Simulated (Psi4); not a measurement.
# MP2/def2-QZVPD (density fitting, core potential, density fitting for correlation, sweep point 6) run of InF (SMILES [F][In])

What is the energy change on altering one bond length of InF at MP2/def2-QZVPD (density fitting, core potential, density fitting for correlation, sweep point 6)? 

The calculation is run with Psi4 1.11.

**1. The molecule**

InF has 2 atoms, charge 0, and is taken as a singlet. As SMILES, `[F][In]`. Geometry: a GFN2-xTB relaxation, a rough one for these elements and not checked as a minimum.

Bond lengths: F1–In2 2.025 Å.

**2. A single-point energy at MP2/def2-QZVPD (density fitting, core potential, density fitting for correlation, sweep point 6)**

Input file run.py:

```python
import psi4

psi4.set_memory(1600000000)
psi4.set_num_threads(1)
psi4.core.set_output_file('output.dat', False)

mol = psi4.geometry("""
0 1
F      0.00000000     0.00000000     0.00000000
In     0.00000000     0.00000000     3.82762137
units bohr
symmetry c1
""")

psi4.set_options({
    'puream': True,
    'scf_type': 'df',
    'num_frozen_docc': 5,
})

e = psi4.energy("mp2/def2-QZVPD")
print(f'mp2/def2-QZVPD energy: {e:.10f} Eh')
```

Started as:

```
$ python run.py
```

output.dat:

```text
[...]
    !!!  WARNING: ECP capability is in beta. Please check occupations closely.  !!!
[...]
  Running in c1 symmetry.
[...]
  Nuclear repulsion =   49.377924755394496
[...]
  Multiplicity = 1
[...]
  Nalpha       = 15
  Nbeta        = 15
[...]
    Number of basis functions: 154
[...]
   @DF-RHF iter   1:  -288.62491757508081   -1.34041e+00   4.01324e-03 DIIS/ADIIS
[...]
   @DF-RHF iter  11:  -288.76162964406581   -2.89333e-11   4.93283e-09 DIIS
[...]
    Orbital Energies [Eh]
    ---------------------
    Doubly Occupied:
       1A    -26.175381     2A     -5.386325     3A     -3.642367
       4A     -3.642367     5A     -3.635107     6A     -1.445487
       7A     -1.029808     8A     -1.029808     9A     -1.022764
      10A     -1.022764    11A     -1.020577    12A     -0.572585
      13A     -0.534395    14A     -0.534395    15A     -0.354499
[...]
  @DF-RHF Final Energy:  -288.76162964406581
   => Energetics <=
    Nuclear Repulsion Energy =             49.3779247553944955
    One-Electron Energy =                -574.1818512236018250
    Two-Electron Energy =                 236.0422968241415731
    Total Energy =                       -288.7616296440658061
[...]
 Multipole Moments:
 ------------------------------------------------------------------------------------
     Multipole            Electronic (a.u.)      Nuclear  (a.u.)        Total (a.u.)
 ------------------------------------------------------------------------------------
 L = 1.  Multiply by 2.5417464519 to convert [e a0] to [Debye]
 Dipole X            :         -0.0000000            0.0000000           -0.0000000
 Dipole Y            :         -0.0000000            0.0000000           -0.0000000
 Dipole Z            :         19.5353594          -18.1564068            1.3789526
 Magnitude           :                                                    1.3789526
[...]
```

On the terminal:

```text
mp2/def2-QZVPD energy: -289.5004318830 Eh
```

Wall time 6.3 s (1 thread of Intel Xeon Platinum 8488C (Sapphire Rapids), shared host); peak memory 0.33 GiB.

**3. The distorted shape, same level**

Input file fin.py:

```python
import psi4

psi4.set_memory(1600000000)
psi4.set_num_threads(1)
psi4.set_output_file('run.log', False)

mol = psi4.geometry("""
0 1
F      0.00000000     0.00000000    -1.91374454
In     0.00000000     0.00000000     3.82762137
units au
symmetry c1
""")

psi4.set_options(dict(basis='def2-QZVPD', puream=True, scf_type='df', num_frozen_docc=5))

E = psi4.energy("mp2", molecule=mol)
print(f'total energy {E:.8f} hartree = {E * 27.211386:.5f} eV')
```

Started as:

```
$ python fin.py
```

run.log:

```text
[...]
    !!!  WARNING: ECP capability is in beta. Please check occupations closely.  !!!
[...]
  Running in c1 symmetry.
[...]
  Nuclear repulsion =   32.918995751657285
[...]
  Multiplicity = 1
[...]
  Nalpha       = 15
  Nbeta        = 15
[...]
    Number of basis functions: 154
[...]
   @DF-RHF iter   1:  -288.52754754600352   -1.36026e+00   4.06411e-03 ADIIS/DIIS
[...]
   @DF-RHF iter  12:  -288.67212351452895   -3.69482e-12   2.15515e-09 DIIS
[...]
    Orbital Energies [Eh]
    ---------------------
    Doubly Occupied:
       1A    -26.047087     2A     -5.463326     3A     -3.716723
       4A     -3.716723     5A     -3.714007     6A     -1.288341
       7A     -1.101676     8A     -1.101676     9A     -1.098603
      10A     -1.098603    11A     -1.097481    12A     -0.463933
      13A     -0.394773    14A     -0.394773    15A     -0.381052
[...]
  @DF-RHF Final Energy:  -288.67212351452895
   => Energetics <=
    Nuclear Repulsion Energy =             32.9189957516572846
    One-Electron Energy =                -541.0246845414451400
    Two-Electron Energy =                 219.4335652752588999
    Total Energy =                       -288.6721235145289484
[...]
 Multipole Moments:
 ------------------------------------------------------------------------------------
     Multipole            Electronic (a.u.)      Nuclear  (a.u.)        Total (a.u.)
 ------------------------------------------------------------------------------------
 L = 1.  Multiply by 2.5417464519 to convert [e a0] to [Debye]
 Dipole X            :          0.0000000            0.0000000            0.0000000
 Dipole Y            :          0.0000000            0.0000000            0.0000000
 Dipole Z            :         31.5656565          -27.2342965            4.3313600
 Magnitude           :                                                    4.3313600
[...]
```

On the terminal:

```text
total energy -289.41411821 hartree = -7875.35928 eV
```

Run time: 6 s. Hardware: 1 thread of Intel Xeon Platinum 8488C (Sapphire Rapids), shared host; peak memory 0.3 GiB.

**4. Summary of results**

At MP2/def2-QZVPD (density fitting, core potential, density fitting for correlation, sweep point 6), 5 core orbitals frozen:

```
                                                          quantity          value
                                         first shape: total energy  -289.50043 Eh
                  first shape: HOMO energy (Hartree–Fock orbitals)       -9.65 eV
                  first shape: LUMO energy (Hartree–Fock orbitals)        0.38 eV
                first shape: HOMO–LUMO gap (Hartree–Fock orbitals)       10.03 eV
          first shape: correlation energy (5 core orbitals frozen)     -738.8 mEh
                                     distorted shape: total energy  -289.41412 Eh
              distorted shape: HOMO energy (Hartree–Fock orbitals)      -10.37 eV
              distorted shape: LUMO energy (Hartree–Fock orbitals)       -0.71 eV
            distorted shape: HOMO–LUMO gap (Hartree–Fock orbitals)        9.66 eV
      distorted shape: correlation energy (5 core orbitals frozen)     -742.0 mEh
energy change with the F1–In2 bond stretched from 2.025 to 3.038 Å       2.349 eV
```

**Reading.** With the F1–In2 bond stretched from 2.025 to 3.038 Å the energy rises by 2.35 eV (54 kcal/mol). The first shape isn't relaxed at this level, so the change isn't measured from a minimum.
